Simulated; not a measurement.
# Al3FeSi2: from a guess to a relaxed structure, part 4 of 4

Where does this trial cell of Al3FeSi2 go when cell and atoms are let free?

DFT PBE, scalar-relativistic, plane waves, PAW.

### 5 Variant: chi_scale 0.3

File input.yaml:

```yaml
crystal:
  lattice:
    - [4.0034142098, 0.0, 0.0]
    - [-2.0017071049, 3.4670584076, 0.0]
    - [0.0, 0.0, 10.112884728]
  atoms:
    - { symbol: Al, position: [0.6666666667, 0.3333333333, 0.7558037986] }
    - { symbol: Al, position: [0.6666666667, 0.3333333333, 0.2441962014] }
    - { symbol: Al, position: [0.6666666667, 0.3333333333, 0.5] }
    - { symbol: Fe, position: [0.3333333333, 0.6666666667, 0.0], spin: -0.97 }
    - { symbol: Si, position: [0.6666666667, 0.3333333333, 0.0] }
    - { symbol: Si, position: [0.0, 0.0, 0.0] }
basis:
  ecutwfc: 420
kpoints:
  mp_grid: { grid: [12, 12, 4] }
hamiltonian:
  xc: pbe
scf:
  occupations: { method: gaussian, width: 0.1 }
  initial_density: { chi_scale: 0.3 }
output:
  forces: true
  eigenvalues: true
  stress: true
magnetization:
  spin_polarized: true
```

On the command line:

```
> dft run input.yaml --threads 1 --pin off --max-ram 2560MiB --backend cpu --events-out ev --progress --plain --runs-dir out
```

What it wrote:

```text
Warning: RAYON_NUM_THREADS=1 ignored (pool sized by the plan → 1); use --threads N
Engine: dft, aarch64-unknown-linux-gnu
Pseudopotentials: kind: paw
Pseudopotential: Al, paw, valence charge 3, recommended cutoff 420 eV (normal), Al.paw
Pseudopotential: Fe, paw, valence charge 16, recommended cutoff 420 eV (normal), Fe.paw
Pseudopotential: Si, paw, valence charge 4, recommended cutoff 420 eV (normal), Si.paw
Functional definition: PBE
  parameter kappa = 0.804
  parameter beta = 0.06672455060314922
  exchange = pbe_x(kappa = kappa, mu = beta*pi^2/3)
  correlation = pbe_c(beta = beta)
Crystal: 6 atoms, lattice volume = 140.368 Å³
Basis set: ecut = 420 eV, 2781 PW (Γ), exchange–correlation on 54×54×144 points (8 copies of the dense FFT grid, shifted against one another)
Bands: 23, of which v1, the nominal top of the filled ones, is band 17 counted from 1 (16 counted from 0)
Symmetry: 12 space group operations
Space group: P-6m2 (ITA 187), of the structure as read, at distance tolerance 5.2e-5 Å
Magnetic group: BNS 187.209 (UNI 1439), of the structure as read, at distance tolerance 5.2e-5 Å
k-points: 57 of 576 (time reversal used)
Non-local potential: Al, projectors of the file, l = 0: 2, l = 1: 2, l = 2: 1
Non-local potential: Fe, projectors of the file, l = 0: 3, l = 1: 2, l = 2: 3, l = 3: 1
Non-local potential: Si, projectors of the file, l = 0: 2, l = 1: 2, l = 2: 2
PAW form: soft (Blöchl's): semilocal exchange-correlation on the pseudo side does not see the compensation charge
PAW one-centre angular grid: Al, 110 points (default); XC on 64 Gauss nodes
PAW one-centre angular grid: Fe, 590 points (default); XC on 64 Gauss nodes
PAW one-centre angular grid: Si, 110 points (default); XC on 64 Gauss nodes
Initial density: superposition of atomic densities (chi_scale 0.3, normalization cell)
Starting moments: Σ|m| = 0.97 μB on 1 of 6 sites
Initial wavefunctions: pseudopotential atomic-orbital guess
Functional: x = pbe(κ = 0.804, μ = 0.2195149727645171), c = pbe(β = 0.06672455060314922)
SCF iter   1: F=—  HF=-7360.851729 eV  |F-HF|=—  |Δ(HF+E_count)|=         —  Δρ=2.24e-2 (↑2.23e-2 ↓2.24e-2)  dr2=1.77e1  dr2_m=5.72e-2  M=-0.934 μB ∫|m|=1.084 μB  β_m=0.30  ethr=3.10e-3  ⟨swp⟩=7.2  Hψ=15438  notcnv=0
Mixer restart at iter 1: flushing history
preconditioner: auto → Kerker (q_TF=auto, 2.143 Å⁻¹)  [metal: Δε(μ)=0.015 eV  Ē_g=6.223 eV  σ=0.100 eV  W_gap=0.09  n_scr=24 (ndim 8)  ℏωp=15.7 eV  f_vac=0.000  D(μ)=3.72/eV (n_scr^D=24)]
spin=Collinear: Kerker preconditioning applied to the charge; magnetization (m = ρ↑ − ρ↓) channel mixes plain (no charge-response kernel on spin).
SCF iter   2: F=—  HF=-7360.400562 eV  |F-HF|=—  |Δ(HF+E_count)|=   4.51e-1  Δρ=1.73e-2 (↑1.73e-2 ↓1.71e-2)  dr2=1.23e1  dr2_m=2.61e-2  M=-0.893 μB ∫|m|=1.067 μB  β_m=0.56  ethr=3.10e-3  ⟨swp⟩=2.3  Hψ=3959  notcnv=0  defer=116
SCF iter   3: F=—  HF=-7360.821834 eV  |F-HF|=—  |Δ(HF+E_count)|=   4.21e-1  Δρ=3.97e-2 (↑2.98e-2 ↓3.97e-2)  dr2=4.68e0  dr2_m=3.54e-2  M=-0.738 μB ∫|m|=1.013 μB  β_m=0.46  ethr=3.10e-3  ⟨swp⟩=4.5  Hψ=7484  notcnv=0  defer=151
SCF iter   4: F=—  HF=-7360.222018 eV  |F-HF|=—  |Δ(HF+E_count)|=   6.00e-1  Δρ=4.96e-3 (↑4.04e-3 ↓4.96e-3)  dr2=1.31e-1  dr2_m=1.53e-3  M=-0.830 μB ∫|m|=1.086 μB  β_m=0.59  ethr=3.10e-3  ⟨swp⟩=2.9  Hψ=6261  notcnv=0  defer=122
SCF iter   5: F=—  HF=-7360.316883 eV  |F-HF|=—  |Δ(HF+E_count)|=   9.49e-2  Δρ=3.94e-3 (↑3.94e-3 ↓1.59e-3)  dr2=7.82e-2  dr2_m=4.90e-3  M=-0.908 μB ∫|m|=1.158 μB  β_m=0.79  ethr=3.96e-4  ⟨swp⟩=2.9  Hψ=4973  notcnv=0  defer=124
SCF iter   6: F=—  HF=-7360.324727 eV  |F-HF|=—  |Δ(HF+E_count)|=   7.84e-3  Δρ=6.78e-3 (↑6.78e-3 ↓2.00e-3)  dr2=1.66e-1  dr2_m=8.73e-3  M=-0.991 μB ∫|m|=1.265 μB  β_m=0.90  ethr=2.37e-4  ⟨swp⟩=2.0  Hψ=3662  notcnv=0  defer=122
SCF iter   7: F=—  HF=-7360.342117 eV  |F-HF|=—  |Δ(HF+E_count)|=   1.74e-2  Δρ=3.74e-3 (↑2.32e-3 ↓3.74e-3)  dr2=5.08e-2  dr2_m=7.13e-4  M=-1.037 μB ∫|m|=1.324 μB  β_m=0.89  ethr=2.37e-4  ⟨swp⟩=2.4  Hψ=4829  notcnv=0  defer=124
SCF iter   8: F=—  HF=-7360.341411 eV  |F-HF|=—  |Δ(HF+E_count)|=   7.06e-4  Δρ=2.90e-3 (↑2.33e-3 ↓2.90e-3)  dr2=3.84e-2  dr2_m=1.13e-4  M=-1.049 μB ∫|m|=1.340 μB  β_m=0.77  ethr=1.54e-4  ⟨swp⟩=1.1  Hψ=3200  notcnv=0  defer=117
SCF iter   9: F=—  HF=-7360.336862 eV  |F-HF|=—  |Δ(HF+E_count)|=   4.55e-3  Δρ=8.34e-4 (↑8.34e-4 ↓8.23e-4)  dr2=4.57e-3  dr2_m=5.97e-6  M=-1.059 μB ∫|m|=1.358 μB  β_m=0.71  ethr=1.16e-4  ⟨swp⟩=1.8  Hψ=3140  notcnv=0  defer=117
SCF iter  10: F=—  HF=-7360.336403 eV  |F-HF|=—  |Δ(HF+E_count)|=   4.59e-4  Δρ=1.84e-4 (↑1.74e-4 ↓1.84e-4)  dr2=2.20e-4  dr2_m=4.58e-7  M=-1.060 μB ∫|m|=1.362 μB  β_m=0.86  ethr=1.39e-5  ⟨swp⟩=1.9  Hψ=2808  notcnv=0  defer=117
SCF iter  11: F=—  HF=-7360.336391 eV  |F-HF|=—  |Δ(HF+E_count)|=   1.17e-5  Δρ=1.30e-5 (↑1.19e-5 ↓1.30e-5)  dr2=1.15e-6  dr2_m=3.15e-8  M=-1.060 μB ∫|m|=1.363 μB  β_m=0.93  ethr=6.67e-7  ⟨swp⟩=2.0  Hψ=3135  notcnv=0  defer=117
SCF iter  12: F=—  HF=-7360.336427 eV  |F-HF|=—  |Δ(HF+E_count)|=   3.54e-5  Δρ=3.56e-6 (↑3.35e-6 ↓3.56e-6)  dr2=7.69e-8  dr2_m=1.53e-9  M=-1.060 μB ∫|m|=1.363 μB  β_m=0.96  ethr=3.50e-9  ⟨swp⟩=2.1  Hψ=4453  notcnv=0  defer=117
SCF iter  13: F=-7360.336427 eV  HF=-7360.336427 eV  |F-HF|=5.81e-8  |Δ(HF+E_count)|=   1.36e-8  Δρ=3.81e-6 (↑3.81e-6 ↓1.36e-6)  dr2=6.32e-8  dr2_m=2.21e-9  M=-1.060 μB ∫|m|=1.363 μB  ethr=2.33e-10  ⟨swp⟩=8.3  Hψ=14188  notcnv=0
SCF 1 converged in 13 iterations: F = -7360.336427 eV  dr2 = 6.32e-8
SCF converged after 13 iterations
Magnetization: -1.0595 μB (15.9702 up, 17.0298 down)
Absolute magnetization: 1.3636 μB (∫|ρ↑−ρ↓|, with the PAW one-centre terms)
Spin contamination: 0.1253 ħ² per cell (⟨S²⟩ above its minimum at these occupations)
Per-site moments (μB) at R_I (Å): [(-0.022386604094754084, 1.0186803147566394), (-0.022386604094754164, 1.0186803147566397), (-0.01939666811653143, 1.0671021603933604), (-0.9895348045480294, 0.9534410620842806), (0.01577347278718604, 0.9534410620842804), (0.02706515674176686, 0.9534410620842804)]
Free energy (F): -7360.336427 eV
Harris-Foulkes:  -7360.336427 eV  (|F-HF|=5.81e-8)
Internal energy: -7360.313330 eV  (E = F + TS)
E sigma→0 (E₀):  -7360.324878 eV
Entropy (-TS):   -0.023097 eV (-3.850 meV/atom)
Fermi energy:    5.241414 eV
--- Per-component energies (eV) ---
  E_band       = -415.364293
  E_kinetic    = 499.691321
  E_local      = -6431.830323  (includes V_loc(G=0)·N_el)
  E_nonlocal   = 300.205764
  E_hartree    = 2928.983269
  E_xc         = -343.790794
  E_vxc        = -327.221747  (∫ρ·V_xc dr)
  E_paw        = -3792.936157  (= ΣΔE_a)
  E_vpaw       = -314.150880  (= ΣTr[D̂ρ^β])
  E_aug_tail   = 0.000927  (compensation charges beyond the density's cutoff)
  E_ewald      = -520.637337
  E_smearing   = -0.023097  (= −TS)
  E_closure    = 0.000000  (closes the sum)
  Σ components = -7360.336427   (vs F -7360.336427, Δ=0.00e0)
--- Forces (eV/Å), atoms counted from 1 ---
  atom   1  Al    -0.00000000     0.00000000    -0.00013788
  atom   2  Al    -0.00000000     0.00000000     0.00013788
  atom   3  Al     0.00000000    -0.00000000    -0.00000000
  atom   4  Fe     0.00000000    -0.00000000    -0.00000000
  atom   5  Si    -0.00000000     0.00000000    -0.00000000
  atom   6  Si     0.00000000    -0.00000000     0.00000000
  max |Σ_I F_I| component: 3.77e-16 eV/Å
--- Stress (GPa, compression-positive) ---
        0.000848      -0.000000       0.000000
        0.000000       0.000848      -0.000000
        0.000000      -0.000000       0.006776
  P = ⅓ Tr σ = 0.0028 GPa (0.028 kbar)
--- Band table (eV; the first three rows and the last of 114) ---
  k-point 0 ↑: bands = ["-80.8587", "-47.1281", "-47.1281", "-46.7030", "-7.4939", "-1.8606", "-1.4769", "0.3228", "0.3228", "1.7469", "1.9420", "4.4282", "4.5832", "4.5832", "5.5342", "5.6374", "5.6374", "7.5457", "7.5457", "8.1845", "8.3838", "8.7822", "8.7822"]
  k-point 1 ↑: bands = ["-80.8587", "-47.1281", "-47.1281", "-46.7030", "-7.4937", "-2.0725", "-1.0440", "0.3229", "0.3229", "0.7314", "2.9986", "4.4593", "4.5830", "4.5830", "5.3951", "5.6380", "5.6380", "7.3460", "7.5532", "7.5532", "8.3739", "8.4630", "8.4630"]
  k-point 2 ↑: bands = ["-80.8587", "-47.1281", "-47.1281", "-46.7030", "-7.4935", "-2.1841", "-0.3983", "-0.1037", "0.3229", "0.3229", "3.6619", "4.5829", "4.5829", "4.6247", "5.0100", "5.6387", "5.6387", "6.8374", "7.5615", "7.5615", "8.3392", "8.3392", "8.3672"]
  k-point 56 ↓: bands = ["-82.0037", "-48.1681", "-48.0743", "-48.0743", "-4.5767", "-3.9619", "-1.4076", "-0.4016", "1.1594", "1.7787", "1.8864", "3.0113", "3.1129", "3.4718", "3.7792", "4.3703", "4.4787", "5.5098", "5.6891", "5.8100", "6.2089", "6.4713", "7.5280"]
```

Run time: 54 s. Hardware: 1 thread of Arm Neoverse V2, shared host; peak memory 0.57 GiB.

| run | ending | energy change | pressure (GPa) | gap (eV) | abs. moment (μB) | force (eV/Å) | cycles | time |
| --- | --- | --- | --- | --- | --- | --- | --- | --- |
| step 4 | converged | 0 | 0.0 | 0.00 | 1.36 | 0.00 | - | 4.7 min |
| variant | converged | 0.0 meV/atom | 0.0 | 0.00 | 1.36 | 0.00 | 13 | 54 s |

With the changed start the energy agrees within 0.5 meV/atom.

### 6 Outcome

This closing draws on all 4 parts. Changes of volume or cell count from the first structure of part 1.

```
                              quantity                                                                        value
symmetry at the end (tolerance 0.05 Å)                                                  space group P-6m2 (No. 187)
                     conventional cell  a = 4.003 Å, b = 4.003 Å, c = 10.113 Å, α = 90.00°, β = 90.00°, γ = 120.00°
                                volume                                                                23.39 Å³/atom
              energy over the elements                                                                +0.72 eV/atom
                       gap on the mesh                                                                 none (metal)
                          total moment                                                                -1.06 μB/cell
```

**Reading.** The space group P-6m2 (No. 187) is kept, and the volume per atom grows by 66.3 % from the first guess. With a positive formation energy it can't be a ground state. No finished test with a distortion of lower symmetry is shown, so the end may be a saddle point. Other magnetic orders were not searched.
